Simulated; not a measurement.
Debugging a single point from an input written key by key of CH5FOSn, SMILES O[CH2][SnH2][F] (unnamed code through its Python package).

Input file `ch5fosn.yaml`:
```yaml
crystal:
  periodic: [false, false, false]
  atoms:
    - { symbol: O, position_ang: [-0.3366, 1.6225, -0.6463] }
    - { symbol: C, position_ang: [0.5949, 0.6944, -0.4422] }
    - { symbol: Sn, position_ang: [-0.2457, -0.933, 0.6822] }
    - { symbol: F, position_ang: [-1.5997, -1.7362, -0.2977] }
    - { symbol: H, position_ang: [-1.0519, 1.2431, -1.2782] }
    - { symbol: H, position_ang: [1.4339, 1.1648, 0.1307] }
    - { symbol: H, position_ang: [1.0206, 0.3233, -1.4065] }
    - { symbol: H, position_ang: [1.077, -2.109, 0.9702] }
    - { symbol: H, position_ang: [-1.8071, -0.6998, 5.0719] }
basis:
  gaussian: { orbitals: def2-SVP }
hamiltonian:
  xc: { name: wB97X-V }
output:
  forces: true
```

Typed at the interpreter:
```pycon
>>> import dft as az
>>> import numpy as np
>>> session = az.Session.from_deck("ch5fosn.yaml")
>>> rep = session.plan(threads=1).execute().report

>>> print("reference energy %16.6f eV" % rep["reference_energy_ev"])
reference energy    -11700.034771 eV
>>> print("total energy     %16.6f eV" % rep["free_energy_ev"])
total energy        -11700.034771 eV
>>> print("occupied orbitals outside the frozen core (up, down):", rep["n_occupied"], " frozen:", rep["n_frozen"], " virtual:", rep["n_virtual"])
occupied orbitals outside the frozen core (up, down): [25, 25]  frozen: 0  virtual: [68, 68]
>>> symbols = ["O", "C", "Sn", "F", "H", "H", "H", "H", "H"]
>>> field = rep["mean_field"]
>>> print("<S^2> =", round(abs(field["state"]["spin_squared"]), 4), " all-electron relativity setting:", field["relativity"])
<S^2> = 0.0  all-electron relativity setting: none
>>> print("passes:", field["passes"])
passes: {'evaluations': 18, 'products': 15}
>>> if "symmetry" in field:
...     print("occupied orbitals by irrep:", field["symmetry"]["occupied"])
...
occupied orbitals by irrep: [{'A': 25}, {'A': 25}]
>>> forces = np.array(rep["forces_ev_ang"])
>>> print("largest force", round(float(np.linalg.norm(forces, axis=1).max()), 4), "eV/A, rms", round(float(np.sqrt((forces ** 2).mean())), 4))
largest force 4.8544 eV/A, rms 1.4824
>>> charges = rep["charge_distribution"]
>>> print("dipole moment", round(4.803205 * float(np.linalg.norm(charges["dipole_moment_e_ang"])), 3), "D")
dipole moment 5.728 D
>>> print("Mulliken:", [(s, round(q, 3)) for s, q in zip(symbols, charges["mulliken_charges_e"])])
Mulliken: [('O', -0.29), ('C', -0.037), ('Sn', 0.692), ('F', -0.42), ('H', 0.213), ('H', 0.079), ('H', 0.063), ('H', -0.102), ('H', -0.199)]
```

The session ran to its end, but the result can't be trusted. Why?

The fault: one atom is pulled far from the rest. The correction:

```diff
--- ch5fosn.yaml
+++ ch5fosn.yaml
@@ -12 +12 @@
-    - { symbol: H, position_ang: [-1.8071, -0.6998, 5.0719] }
+    - { symbol: H, position_ang: [-0.804, -0.3163, 2.2707] }
```

At the Python prompt:
```pycon
[earlier lines as before]
>>> print("reference energy %16.6f eV" % rep["reference_energy_ev"])
reference energy    -11705.799517 eV
>>> print("total energy     %16.6f eV" % rep["free_energy_ev"])
total energy        -11705.799517 eV
>>> print("occupied orbitals outside the frozen core (up, down):", rep["n_occupied"], " frozen:", rep["n_frozen"], " virtual:", rep["n_virtual"])
occupied orbitals outside the frozen core (up, down): [25, 25]  frozen: 0  virtual: [68, 68]
>>> symbols = ["O", "C", "Sn", "F", "H", "H", "H", "H", "H"]
>>> field = rep["mean_field"]
>>> print("<S^2> =", round(abs(field["state"]["spin_squared"]), 4), " all-electron relativity setting:", field["relativity"])
<S^2> = 0.0  all-electron relativity setting: none
>>> print("passes:", field["passes"])
passes: {'evaluations': 16, 'products': 13}
>>> if "symmetry" in field:
...     print("occupied orbitals by irrep:", field["symmetry"]["occupied"])
...
occupied orbitals by irrep: [{'A': 25}, {'A': 25}]
>>> forces = np.array(rep["forces_ev_ang"])
>>> print("largest force", round(float(np.linalg.norm(forces, axis=1).max()), 4), "eV/A, rms", round(float(np.sqrt((forces ** 2).mean())), 4))
largest force 5.4089 eV/A, rms 1.6827
>>> charges = rep["charge_distribution"]
>>> print("dipole moment", round(4.803205 * float(np.linalg.norm(charges["dipole_moment_e_ang"])), 3), "D")
dipole moment 1.137 D
>>> print("Mulliken:", [(s, round(q, 3)) for s, q in zip(symbols, charges["mulliken_charges_e"])])
Mulliken: [('O', -0.309), ('C', -0.052), ('Sn', 0.746), ('F', -0.442), ('H', 0.205), ('H', 0.057), ('H', 0.036), ('H', -0.133), ('H', -0.107)]
```

Total energies depend on the basis set; only differences at equal settings carry meaning. The geometry is a force-field or estimated start, not a minimum of this method, and the basis set is short of its limit. Timing: 15 s on 1 thread of Arm Neoverse V1, on a shared host, peak memory 0.31 GiB.

(Lines on the test bed's own set-up are left out of the output.)
